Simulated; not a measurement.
# TiNbB2: one candidate of a structure search

Where does this trial cell of TiNbB2 go when cell and atoms are let free?

Program: an electronic-structure code. Level of theory: DFT PBE, scalar-relativistic, plane waves, PAW. These are calculated values, not measurements.

## (1) Starting point

Symmetry: P6/mmm, No. 191, hexagonal system. The conventional cell has a = 3.515 Å, b = 3.515 Å, c = 5.299 Å, α = 90.00°, β = 90.00°, γ = 120.00°. Ti (site symmetry 6/mmm) is surrounded by 2 Nb at 2.65 Å. Nb (site symmetry 6/mmm) is surrounded by 6 B at 2.03 Å. B (site symmetry -6m2) is surrounded by 3 B at 2.03 Å and 3 Nb at 2.03 Å.

As a file:

```
CELL_PARAMETERS angstrom
3.51463 0.00000 0.00000
-1.75731 3.04376 0.00000
0.00000 0.00000 5.29942
ATOMIC_POSITIONS crystal
Ti 0.00000 0.00000 0.00000
Nb 0.00000 0.00000 0.50000
B 0.33333 0.66667 0.50000
B 0.66667 0.33333 0.50000
```

Recipe of the guess: random cell by space group and Wyckoff sites (P6/mmm, No. 191). The dimensions are guesses.

## (2) Probe: one point on a coarse mesh

File input.yaml:

```yaml
crystal:
  lattice:
    - [3.51462873, 0.0, 0.0]
    - [-1.75731436, 3.04375776, 0.0]
    - [0.0, 0.0, 5.29942052]
  atoms:
    - { symbol: Ti, position: [0.0, 0.0, 0.0] }
    - { symbol: Nb, position: [0.0, 0.0, 0.5] }
    - { symbol: B, position: [0.33333333, 0.66666667, 0.5] }
    - { symbol: B, position: [0.66666667, 0.33333333, 0.5] }
basis:
  ecutwfc: 420
kpoints:
  mp_grid: { grid: [6, 6, 4] }
hamiltonian:
  xc: pbe
scf:
  occupations: { method: gaussian, width: 0.1 }
  lower_state_search: "off"
output:
  forces: true
  stress: true
  eigenvalues: true
```

Launch:

```console
$ dft run input.yaml --threads 1 --pin off --max-ram 2560MiB --backend cpu --events-out ev --progress --plain --runs-dir out
```

The log of the run, shortened:

```text
Warning: RAYON_NUM_THREADS=1 ignored (pool sized by the plan → 1); use --threads N
[...]
Pseudopotentials: kind: paw
Pseudopotential: Ti, paw, valence charge 12, recommended cutoff 420 eV (normal), Ti.paw
Pseudopotential: Nb, paw, valence charge 13, recommended cutoff 420 eV (normal), Nb.paw
Pseudopotential: B, paw, valence charge 3, recommended cutoff 420 eV (normal), B.paw
Functional definition: PBE
[...]
Crystal: 4 atoms, lattice volume = 56.691 Å³
Basis set: ecut = 420 eV, 1103 PW (Γ), exchange–correlation on 48×48×72 points (8 copies of the dense FFT grid, shifted against one another)
Bands: 20, of which v1, the nominal top of the filled ones, is band 16 counted from 1 (15 counted from 0)
Symmetry: 24 space group operations
[...]
Entropy (-TS):   -0.025348 eV (-6.337 meV/atom)
Fermi energy:    12.368472 eV
[...]
--- Forces (eV/Å), atoms counted from 1 ---
  atom   1  Ti     0.00000000     0.00000000     0.00000000
  atom   2  Nb     0.00000000     0.00000000     0.00000000
  atom   3  B      0.00000000     0.00000000     0.00000000
  atom   4  B     -0.00000000    -0.00000000     0.00000000
[...]
--- Stress (GPa, compression-positive) ---
       38.955695      -0.000000       0.000000
       -0.000000      38.955695       0.000000
        0.000000       0.000000      -2.091893
  P = ⅓ Tr σ = 25.2732 GPa (252.732 kbar)
--- Band table (eV; the first three rows and the last of 21) ---
  k-point 0: bands = ["-45.0257", "-41.6513", "-21.3137", "-21.3137", "-21.2924", "-18.2150", "-18.2150", "-17.7330", "0.7027", "5.3412", "5.3412", "8.2650", "8.4328", "10.9311", "12.0147", "12.0147", "12.8234", "12.8234", "13.6134", "15.3191"]
[...]
```

Wall time 6.4 s (1 thread of Intel Xeon at 2.50GHz (Skylake/Cascade Lake), shared host); peak memory 0.35 GiB.

The probe gives pressure 25.3 GPa, largest force 0.00 eV/Å, gap on this mesh none (metal). A cheap, loose relaxation comes first.

## (3) A loose first relaxation

Edit input.yaml of step 2 so:

```diff
@@ -23 +23,6 @@
   eigenvalues: true
+relax:
+  adjacent_minimum: "off"
+  f_tol: 0.04
+  max_steps: 70
+  cell: { stress_tol: 0.4 }
```

Launch:

```console
$ dft run input.yaml --threads 1 --pin off --max-ram 2560MiB --backend cpu --events-out ev --progress --plain --runs-dir out
```

The log of the run:

```text
Warning: RAYON_NUM_THREADS=1 ignored (pool sized by the plan → 1); use --threads N
Engine: dft, x86_64-unknown-linux-gnu
[... 5 set-up lines as earlier in the session ...]
  parameter kappa = 0.804
  parameter beta = 0.06672455060314922
  exchange = pbe_x(kappa = kappa, mu = beta*pi^2/3)
  correlation = pbe_c(beta = beta)
Crystal: 4 atoms, lattice volume = 56.691 Å³
Basis set: ecut = 420 eV, 1103 PW (Γ), exchange–correlation on 48×48×72 points (8 copies of the dense FFT grid, shifted against one another)
Bands: 20, of which v1, the nominal top of the filled ones, is band 16 counted from 1 (15 counted from 0)
[... 1 set-up line as earlier in the session ...]
Space group: P6/mmm (ITA 191), of the structure as read, at distance tolerance 3.8e-5 Å
k-points: 21 of 144
Non-local potential: Ti, projectors of the file, l = 0: 3, l = 1: 2, l = 2: 3, l = 3: 1
Non-local potential: Nb, projectors of the file, l = 0: 3, l = 1: 2, l = 2: 2, l = 3: 1
Non-local potential: B, projectors of the file, l = 0: 2, l = 1: 2, l = 2: 1
PAW form: soft (Blöchl's): semilocal exchange-correlation on the pseudo side does not see the compensation charge
PAW one-centre angular grid: Ti, 590 points (default); XC on 64 Gauss nodes
PAW one-centre angular grid: Nb, 590 points (default); XC on 64 Gauss nodes
PAW one-centre angular grid: B, 110 points (default); XC on 64 Gauss nodes
Initial density: superposition of atomic densities (neutral atoms: chi_scale 0, normalization atom), corrected by the library's trained network
Initial wavefunctions: pseudopotential atomic-orbital guess
Functional: x = pbe(κ = 0.804, μ = 0.2195149727645171), c = pbe(β = 0.06672455060314922)
SCF iter   1: F=—  HF=-7356.937962 eV  |F-HF|=—  |Δ(HF+E_count)|=         —  Δρ=1.80e-2  dr2=5.16e-1  ethr=1.77e-3  ⟨swp⟩=5.1  Hψ=1862  notcnv=0
preconditioner: auto → Kerker (q_TF=auto, 2.467 Å⁻¹)  [metal: Δε(μ)=0.060 eV  Ē_g=4.941 eV  σ=0.100 eV  W_gap=0.33  n_scr=22 (ndim 8)  ℏωp=19.1 eV  f_vac=0.000  D(μ)=5.17/eV (n_scr^D=54)]
SCF iter   2: F=—  HF=-7356.902605 eV  |F-HF|=—  |Δ(HF+E_count)|=   3.54e-2  Δρ=8.35e-3  dr2=1.21e-1  ethr=1.66e-3  ⟨swp⟩=2.0  Hψ=646  notcnv=0
SCF iter   3: F=—  HF=-7356.890851 eV  |F-HF|=—  |Δ(HF+E_count)|=   1.18e-2  Δρ=1.37e-3  dr2=1.05e-3  ethr=3.91e-4  ⟨swp⟩=1.6  Hψ=441  notcnv=0
SCF iter   4: F=—  HF=-7356.890520 eV  |F-HF|=—  |Δ(HF+E_count)|=   3.30e-4  Δρ=3.91e-4  dr2=1.62e-4  ethr=3.37e-6  ⟨swp⟩=2.4  Hψ=597  notcnv=0
SCF iter   5: F=—  HF=-7356.890500 eV  |F-HF|=—  |Δ(HF+E_count)|=   2.07e-5  Δρ=9.61e-5  dr2=6.02e-6  ethr=5.24e-7  ⟨swp⟩=2.1  Hψ=550  notcnv=0
SCF iter   6: F=—  HF=-7356.890531 eV  |F-HF|=—  |Δ(HF+E_count)|=   3.09e-5  Δρ=2.89e-5  dr2=3.94e-7  ethr=1.94e-8  ⟨swp⟩=2.1  Hψ=559  notcnv=0
SCF iter   7: F=-7356.890531 eV  HF=-7356.890531 eV  |F-HF|=1.46e-8  |Δ(HF+E_count)|=   1.02e-7  Δρ=1.02e-5  dr2=3.09e-8  ethr=3.23e-10  ⟨swp⟩=6.1  Hψ=1701  notcnv=0
SCF 1 converged in 7 iterations: F = -7356.890531 eV  dr2 = 3.09e-8
relax step   1: F+E_penalty+E_count = -7356.89053071 eV  Δ(F+E_penalty+E_count) = +0.000e0 eV  max|allowed force component| = 1.295e-16 eV/Å  Δτ_max = 0.0000 Å  P = +25.273 GPa  Ω = 56.691 Å³  (7 SCF iters, dr2 threshold 1.00e-7 eV, accepted)
Crystal: 4 atoms, lattice volume = 61.558 Å³
Basis set: ecut = 420 eV, 1229 PW (Γ), exchange–correlation on 48×48×72 points (8 copies of the dense FFT grid, shifted against one another)
Initial density: handed on by an earlier stage of this run
Initial wavefunctions: those handed on with the density
iter 1 solved again at ethr=2.13e-3 eV; its pass at ethr=3.10e-3 eV (dr2=6.61e-1 eV) is discarded
SCF iter   1: F=—  HF=-7357.867497 eV  |F-HF|=—  |Δ(HF+E_count)|=         —  Δρ=2.02e-2  dr2=6.71e-1  ethr=2.13e-3  ⟨swp⟩=1.0  Hψ=2535  notcnv=0
preconditioner: auto → Kerker (q_TF=auto, 2.434 Å⁻¹)  [metal: Δε(μ)=0.022 eV  Ē_g=4.572 eV  σ=0.100 eV  W_gap=0.12  n_scr=22 (ndim 8)  ℏωp=18.3 eV  f_vac=0.000  D(μ)=5.19/eV (n_scr^D=54)]
SCF iter   2: F=—  HF=-7357.811327 eV  |F-HF|=—  |Δ(HF+E_count)|=   5.62e-2  Δρ=9.96e-3  dr2=1.61e-1  ethr=2.13e-3  ⟨swp⟩=1.8  Hψ=484  notcnv=0
SCF iter   3: F=—  HF=-7357.790940 eV  |F-HF|=—  |Δ(HF+E_count)|=   2.04e-2  Δρ=1.84e-3  dr2=3.36e-3  ethr=5.20e-4  ⟨swp⟩=1.9  Hψ=480  notcnv=0
SCF iter   4: F=—  HF=-7357.790649 eV  |F-HF|=—  |Δ(HF+E_count)|=   2.92e-4  Δρ=6.47e-4  dr2=3.56e-4  ethr=1.09e-5  ⟨swp⟩=1.5  Hψ=580  notcnv=0
SCF iter   5: F=—  HF=-7357.790624 eV  |F-HF|=—  |Δ(HF+E_count)|=   2.45e-5  Δρ=1.89e-4  dr2=2.83e-5  ethr=1.15e-6  ⟨swp⟩=2.0  Hψ=524  notcnv=0
SCF iter   6: F=—  HF=-7357.790625 eV  |F-HF|=—  |Δ(HF+E_count)|=   5.03e-7  Δρ=5.03e-5  dr2=4.23e-6  ethr=9.14e-8  ⟨swp⟩=2.2  Hψ=562  notcnv=0
SCF iter   7: F=-7357.790624 eV  HF=-7357.790624 eV  |F-HF|=1.94e-7  |Δ(HF+E_count)|=   1.33e-7  Δρ=2.20e-5  dr2=2.63e-7  ethr=1.29e-9  ⟨swp⟩=3.6  Hψ=1776  notcnv=0
the search or the solves at the SCF's close seem to have found levels that the self-consistency loop had missed (the run counts 1). By its estimate they hold under 1e-12 electrons; where the run keeps them, the occupations were computed again with them
SCF 2 converged in 7 iterations: F = -7357.790624 eV  dr2 = 2.63e-7
relax step   2: F+E_penalty+E_count = -7357.79062420 eV  Δ(F+E_penalty+E_count) = -9.001e-1 eV  max|allowed force component| = 2.868e-16 eV/Å  Δτ_max = 0.0000 Å  P = +7.770 GPa  Ω = 61.558 Å³  energy of the carried Pulay correction = -2.842e-3 eV  (7 SCF iters, dr2 threshold 4.00e-7 eV, accepted)
Crystal: 4 atoms, lattice volume = 62.033 Å³
iter 1 solved again at ethr=4.66e-4 eV; its pass at ethr=3.10e-3 eV (dr2=1.44e-1 eV) is discarded
SCF iter   1: F=—  HF=-7358.068836 eV  |F-HF|=—  |Δ(HF+E_count)|=         —  Δρ=1.21e-2  dr2=1.48e-1  ethr=4.66e-4  ⟨swp⟩=1.0  Hψ=2670  notcnv=0
preconditioner: auto → Kerker (q_TF=auto, 2.430 Å⁻¹)  [metal: Δε(μ)=0.033 eV  Ē_g=4.614 eV  σ=0.100 eV  W_gap=0.18  n_scr=20 (ndim 8)  ℏωp=18.3 eV  f_vac=0.000  D(μ)=2.88/eV (n_scr^D=22)]
SCF iter   2: F=—  HF=-7358.048405 eV  |F-HF|=—  |Δ(HF+E_count)|=   2.04e-2  Δρ=6.15e-3  dr2=3.44e-2  ethr=4.66e-4  ⟨swp⟩=1.1  Hψ=422  notcnv=0
SCF iter   3: F=—  HF=-7358.041413 eV  |F-HF|=—  |Δ(HF+E_count)|=   6.99e-3  Δρ=1.61e-3  dr2=3.03e-3  ethr=1.11e-4  ⟨swp⟩=2.1  Hψ=495  notcnv=0
SCF iter   4: F=—  HF=-7358.040799 eV  |F-HF|=—  |Δ(HF+E_count)|=   6.14e-4  Δρ=4.31e-4  dr2=1.89e-4  ethr=9.78e-6  ⟨swp⟩=2.1  Hψ=510  notcnv=0
SCF iter   5: F=—  HF=-7358.040724 eV  |F-HF|=—  |Δ(HF+E_count)|=   7.52e-5  Δρ=1.03e-4  dr2=7.04e-6  ethr=6.11e-7  ⟨swp⟩=2.1  Hψ=556  notcnv=0
SCF iter   6: F=—  HF=-7358.040726 eV  |F-HF|=—  |Δ(HF+E_count)|=   1.97e-6  Δρ=2.62e-5  dr2=4.05e-7  ethr=2.27e-8  ⟨swp⟩=2.2  Hψ=705  notcnv=0
SCF iter   7: F=-7358.040726 eV  HF=-7358.040726 eV  |F-HF|=1.71e-8  |Δ(HF+E_count)|=   4.52e-8  Δρ=6.95e-6  dr2=4.22e-8  ethr=1.29e-9  ⟨swp⟩=4.8  Hψ=1751  notcnv=0
SCF 3 converged in 7 iterations: F = -7358.040726 eV  dr2 = 4.22e-8
relax step   3: F+E_penalty+E_count = -7358.04072572 eV  Δ(F+E_penalty+E_count) = -2.501e-1 eV  max|allowed force component| = 3.701e-16 eV/Å  Δτ_max = 0.0000 Å  P = +3.353 GPa  Ω = 62.033 Å³  energy of the carried Pulay correction = -3.125e-3 eV  (7 SCF iters, dr2 threshold 4.00e-7 eV, accepted)
Crystal: 4 atoms, lattice volume = 64.181 Å³
Basis set: ecut = 420 eV, 1265 PW (Γ), exchange–correlation on 48×48×72 points (8 copies of the dense FFT grid, shifted against one another)
iter 1 solved again at ethr=9.85e-5 eV; its pass at ethr=3.10e-3 eV (dr2=3.05e-2 eV) is discarded
SCF iter   1: F=—  HF=-7358.070061 eV  |F-HF|=—  |Δ(HF+E_count)|=         —  Δρ=4.38e-3  dr2=3.14e-2  ethr=9.85e-5  ⟨swp⟩=1.0  Hψ=2521  notcnv=0
preconditioner: auto → Kerker (q_TF=auto, 2.417 Å⁻¹)  [metal: Δε(μ)=0.021 eV  Ē_g=4.448 eV  σ=0.100 eV  W_gap=0.12  n_scr=20 (ndim 8)  ℏωp=18.0 eV  f_vac=0.000  D(μ)=3.25/eV (n_scr^D=22)]
SCF iter   2: F=—  HF=-7358.067643 eV  |F-HF|=—  |Δ(HF+E_count)|=   2.42e-3  Δρ=2.05e-3  dr2=6.19e-3  ethr=9.85e-5  ⟨swp⟩=1.1  Hψ=423  notcnv=0
SCF iter   3: F=—  HF=-7358.066784 eV  |F-HF|=—  |Δ(HF+E_count)|=   8.59e-4  Δρ=3.87e-4  dr2=1.08e-4  ethr=2.00e-5  ⟨swp⟩=1.3  Hψ=442  notcnv=0
SCF iter   4: F=—  HF=-7358.066685 eV  |F-HF|=—  |Δ(HF+E_count)|=   9.89e-5  Δρ=1.20e-4  dr2=1.51e-5  ethr=3.50e-7  ⟨swp⟩=2.1  Hψ=582  notcnv=0
SCF iter   5: F=—  HF=-7358.066684 eV  |F-HF|=—  |Δ(HF+E_count)|=   2.81e-7  Δρ=3.03e-5  dr2=9.00e-7  ethr=4.88e-8  ⟨swp⟩=1.9  Hψ=460  notcnv=0
SCF iter   6: F=-7358.066685 eV  HF=-7358.066685 eV  |F-HF|=2.90e-8  |Δ(HF+E_count)|=   1.57e-7  Δρ=8.02e-6  dr2=5.58e-8  ethr=1.29e-9  ⟨swp⟩=5.2  Hψ=1907  notcnv=0
SCF 4 converged in 6 iterations: F = -7358.066685 eV  dr2 = 5.58e-8
relax step   4: F+E_penalty+E_count = -7358.06668454 eV  Δ(F+E_penalty+E_count) = -2.596e-2 eV  max|allowed force component| = 1.295e-16 eV/Å  Δτ_max = 0.0000 Å  P = -0.807 GPa  Ω = 64.181 Å³  energy of the carried Pulay correction = -4.296e-3 eV  (6 SCF iters, dr2 threshold 4.00e-7 eV, accepted)
Crystal: 4 atoms, lattice volume = 63.658 Å³
Basis set: ecut = 420 eV, 1241 PW (Γ), exchange–correlation on 48×48×72 points (8 copies of the dense FFT grid, shifted against one another)
iter 1 solved again at ethr=8.89e-6 eV; its pass at ethr=3.10e-3 eV (dr2=2.76e-3 eV) is discarded
SCF iter   1: F=—  HF=-7358.068503 eV  |F-HF|=—  |Δ(HF+E_count)|=         —  Δρ=1.19e-3  dr2=2.84e-3  ethr=8.89e-6  ⟨swp⟩=2.0  Hψ=2153  notcnv=0
preconditioner: auto → Kerker (q_TF=auto, 2.420 Å⁻¹)  [metal: Δε(μ)=0.036 eV  Ē_g=4.506 eV  σ=0.100 eV  W_gap=0.20  n_scr=20 (ndim 8)  ℏωp=18.0 eV  f_vac=0.000  D(μ)=2.99/eV (n_scr^D=22)]
SCF iter   2: F=—  HF=-7358.068316 eV  |F-HF|=—  |Δ(HF+E_count)|=   1.87e-4  Δρ=4.63e-4  dr2=4.88e-4  ethr=8.89e-6  ⟨swp⟩=1.1  Hψ=422  notcnv=0
SCF iter   3: F=—  HF=-7358.068257 eV  |F-HF|=—  |Δ(HF+E_count)|=   5.83e-5  Δρ=1.17e-4  dr2=1.68e-5  ethr=1.57e-6  ⟨swp⟩=1.4  Hψ=431  notcnv=0
SCF iter   4: F=—  HF=-7358.068177 eV  |F-HF|=—  |Δ(HF+E_count)|=   8.05e-5  Δρ=3.33e-5  dr2=1.06e-6  ethr=5.41e-8  ⟨swp⟩=2.1  Hψ=556  notcnv=0
iter 5 did not close the SCF: its close was put off for the readings that it lacked (scf_convergence_deferred on its scf_iter line)
SCF iter   5: F=-7358.068177 eV  HF=-7358.068177 eV  |F-HF|=1.08e-8  |Δ(HF+E_count)|=   1.63e-7  Δρ=1.06e-5  dr2=1.03e-7  ethr=3.42e-9  ⟨swp⟩=2.6  Hψ=664  notcnv=0
SCF iter   6: F=-7358.068177 eV  HF=-7358.068177 eV  |F-HF|=1.82e-12  |Δ(HF+E_count)|=   1.04e-8  Δρ=3.29e-6  dr2=7.23e-9  ethr=3.34e-10  ⟨swp⟩=2.3  Hψ=1328  notcnv=0
SCF 5 converged in 6 iterations: F = -7358.068177 eV  dr2 = 7.23e-9
relax step   5: F+E_penalty+E_count = -7358.06817682 eV  Δ(F+E_penalty+E_count) = -1.492e-3 eV  max|allowed force component| = 4.071e-16 eV/Å  Δτ_max = 0.0000 Å  P = +0.062 GPa  Ω = 63.658 Å³  energy of the carried Pulay correction = -4.016e-3 eV  (6 SCF iters, dr2 threshold 4.00e-7 eV, accepted)
Basis set: ecut = 420 eV, 1241 PW (Γ), exchange–correlation on 54×54×72 points (8 copies of the dense FFT grid, shifted against one another)
Initial wavefunctions: pseudopotential atomic-orbital guess (no wavefunctions were taken with the density)
iter 1 solved again at ethr=1.04e-7 eV; its pass at ethr=3.10e-3 eV (dr2=3.22e-5 eV) is discarded
SCF iter   1: F=—  HF=-7358.078420 eV  |F-HF|=—  |Δ(HF+E_count)|=         —  Δρ=4.70e-4  dr2=1.52e-5  ethr=1.04e-7  ⟨swp⟩=3.5  Hψ=2867  notcnv=0
preconditioner: auto → Kerker (q_TF=auto, 2.420 Å⁻¹)  [metal: Δε(μ)=0.038 eV  Ē_g=4.501 eV  σ=0.100 eV  W_gap=0.21  n_scr=20 (ndim 8)  ℏωp=18.0 eV  f_vac=0.000  D(μ)=3.05/eV (n_scr^D=22)]
SCF iter   2: F=—  HF=-7358.078634 eV  |F-HF|=—  |Δ(HF+E_count)|=   2.14e-4  Δρ=2.48e-4  dr2=4.62e-6  ethr=4.92e-8  ⟨swp⟩=3.0  Hψ=744  notcnv=0
SCF iter   3: F=—  HF=-7358.078710 eV  |F-HF|=—  |Δ(HF+E_count)|=   7.60e-5  Δρ=2.41e-5  dr2=1.36e-7  ethr=1.49e-8  ⟨swp⟩=2.1  Hψ=598  notcnv=0
SCF iter   4: F=—  HF=-7358.078711 eV  |F-HF|=—  |Δ(HF+E_count)|=   1.29e-6  Δρ=5.26e-6  dr2=2.49e-8  ethr=4.38e-10  ⟨swp⟩=2.3  Hψ=647  notcnv=0
iter 5 did not close the SCF: its close was put off for the readings that it lacked (scf_convergence_deferred on its scf_iter line)
SCF iter   5: F=-7358.078711 eV  HF=-7358.078711 eV  |F-HF|=2.35e-10  |Δ(HF+E_count)|=   2.67e-9  Δρ=4.91e-7  dr2=2.71e-10  ethr=8.04e-11  ⟨swp⟩=2.0  Hψ=514  notcnv=0
SCF iter   6: F=-7358.078711 eV  HF=-7358.078711 eV  |F-HF|=1.36e-11  |Δ(HF+E_count)|=  4.91e-11  Δρ=1.84e-7  dr2=2.71e-11  ethr=1.00e-12  ⟨swp⟩=1.7  Hψ=1284  notcnv=0
SCF 6 converged in 6 iterations: F = -7358.078711 eV  dr2 = 2.71e-11
relax step   6: F+E_penalty+E_count = -7358.07871099 eV  Δ(F+E_penalty+E_count) = -1.053e-2 eV  max|allowed force component| = 3.146e-16 eV/Å  Δτ_max = 0.0000 Å  P = +0.257 GPa  Ω = 63.658 Å³  stress off target by 3.46e-1 GPa  SCF on the basis re-selected at this cell (its energy is not comparable with the rows above)  (6 SCF iters)
basis re-selected at this cell: Δ(F+E_penalty+E_count) = -1.053e-2 eV, ΔP = +0.196 GPa vs the last step (what re-selecting the basis moved, of the pressure what is left beyond the Pulay correction that the steps carried, after the strain that the cell walked since its last selection, with what the two solves' SCF thresholds leave and, on support functions, any second-order correction that the steps lacked; it is no measure of the basis error at this ecutwfc). The dense FFT grid was sized anew with the basis: this SCF ran on 27×27×36 points, the steps before it on 24×24×36, so part of this shift can come from that change (see relax.cell in the input reference). This SCF's stress stands 3.46e-1 GPa from its target on what of the cell is left free (relax.cell.stress_tol is 4.00e-1 GPa) and its largest allowed force component is 3.15e-16 eV/Å (relax.f_tol is 4.00e-2 eV/Å): within both
SCF converged after 6 iterations
Free energy (F): -7358.078711 eV
Harris-Foulkes:  -7358.078711 eV  (|F-HF|=1.36e-11)
Internal energy: -7358.063433 eV  (E = F + TS)
E sigma→0 (E₀):  -7358.071072 eV
Entropy (-TS):   -0.015278 eV (-3.820 meV/atom)
Fermi energy:    10.717380 eV
--- Per-component energies (eV) ---
  E_band       = -330.483682
  E_kinetic    = 759.874724
  E_local      = -2270.685950  (includes V_loc(G=0)·N_el)
  E_nonlocal   = 158.990893
  E_hartree    = 857.650469
  E_xc         = -333.570831
  E_vxc        = -406.402458  (∫ρ·V_xc dr)
  E_paw        = -4280.524155  (= ΣΔE_a)
  E_vpaw       = -287.562123  (= ΣTr[D̂ρ^β])
  E_aug_tail   = 0.000119  (compensation charges beyond the density's cutoff)
  E_ewald      = -2249.798702
  E_smearing   = -0.015278  (= −TS)
  E_closure    = 0.000000  (closes the sum)
  Σ components = -7358.078711   (vs F -7358.078711, Δ=0.00e0)
--- Forces (eV/Å), atoms counted from 1 ---
  atom   1  Ti    -0.00000000     0.00000000     0.00000000
  atom   2  Nb    -0.00000000    -0.00000000     0.00000000
  atom   3  B     -0.00000000     0.00000000     0.00000000
  atom   4  B      0.00000000    -0.00000000    -0.00000000
  max |Σ_I F_I| component: 5.18e-31 eV/Å
--- Stress (GPa, compression-positive) ---
        0.345600      -0.000000       0.000000
       -0.000000       0.345600       0.000000
        0.000000       0.000000       0.080129
  P = ⅓ Tr σ = 0.2571 GPa (2.571 kbar)
--- Band table (eV; the first three rows and the last of 21) ---
  k-point 0: bands = ["-46.7055", "-43.3336", "-23.1242", "-23.0579", "-23.0579", "-19.6099", "-19.6099", "-19.4091", "0.1740", "5.4449", "5.4449", "7.4960", "7.7137", "9.4485", "9.5473", "9.5473", "10.5296", "11.2063", "11.2063", "14.2819"]
  k-point 1: bands = ["-46.7026", "-43.3396", "-23.0562", "-23.0562", "-23.0052", "-19.6132", "-19.6132", "-19.5734", "0.2543", "5.4693", "5.4693", "6.3675", "8.9618", "10.0015", "10.0015", "10.4725", "10.5757", "11.1031", "11.1031", "12.9995"]
  k-point 2: bands = ["-46.6997", "-43.3456", "-23.0545", "-23.0545", "-22.8745", "-19.7487", "-19.6166", "-19.6166", "0.3389", "5.4942", "5.4942", "5.8127", "10.6243", "10.6348", "10.9379", "11.0018", "11.0018", "11.1928", "11.1928", "11.3423"]
  k-point 20: bands = ["-46.6978", "-43.3384", "-23.0718", "-23.0718", "-22.8710", "-19.7323", "-19.7183", "-19.7183", "3.6562", "3.6562", "5.8865", "7.4426", "7.4426", "10.4089", "10.4089", "11.3780", "11.4319", "11.4319", "11.4335", "11.6009"]
--- Relaxed structure (5 steps of the walk, 5 accepted, 1 SCFs on fresh bases) ---
  F+E_penalty+E_count = -7358.07871099 eV   max|allowed force component| = 3.146e-16 eV/Å   (the final SCF, on the basis selected at the relaxed cell)
  cell:  # Å, volume = 63.6577 Å³
    - [3.8526527986924193, -3.1643885254425474e-9, 5.873442337019412e-35]
    - [-1.9263263966057689, 3.3364951972110446, 1.7409479988601228e-34]
    - [8.856082210402601e-35, 3.5424328841610403e-34, 4.952225342433415]
  atoms:
    - { symbol: Ti, position: [-4.338840217575935e-34, -4.271045249076758e-34, 0.0] }
    - { symbol: Nb, position: [1.024081495160802e-33, 1.0914893413503648e-33, 0.5] }
    - { symbol: B, position: [0.33333333333333337, 0.6666666666666666, 0.5] }
    - { symbol: B, position: [0.6666666666666666, 0.33333333333333326, 0.5] }
```

Run time: 43 s. Hardware: 1 thread of Intel Xeon at 2.50GHz (Skylake/Cascade Lake), shared host; peak memory 0.38 GiB.

Step by step:

| step | energy from step 1 (eV/cell) | largest force component (eV/Å) | pressure (GPa) | volume (Å³) |
| --- | --- | --- | --- | --- |
| 1 | 0.0000 | 0.0000 | 25.27 | 56.69 |
| 2 | -0.9001 | 0.0000 | 7.77 | 61.56 |
| 3 | -1.1502 | 0.0000 | 3.35 | 62.03 |
| 4 | -1.1762 | 0.0000 | -0.81 | 64.18 |
| 5 | -1.1776 | 0.0000 | 0.06 | 63.66 |
| 6 | -1.1882 | 0.0000 | 0.26 | 63.66 |

Step 1 is the start. Step 6 repeats the geometry before it on a plane-wave basis chosen anew for that cell, so its energy need not be comparable with the rows above.

|  | before | after | change |
| --- | --- | --- | --- |
| a (Å) | 3.515 | 3.853 | +9.6 % |
| b (Å) | 3.515 | 3.853 | +9.6 % |
| c (Å) | 5.299 | 4.952 | -6.6 % |
| volume (Å³/atom) | 14.17 | 15.91 | +12.3 % |
| shortest distance (Å) | 2.029 | 2.224 | +9.6 % |
| space group (0.01 Å) | P6/mmm | P6/mmm | same |

Forces and stress were held to the start's 24 operations: a distortion of lower symmetry was not tested.

(Part 1 of 2 ends here.)
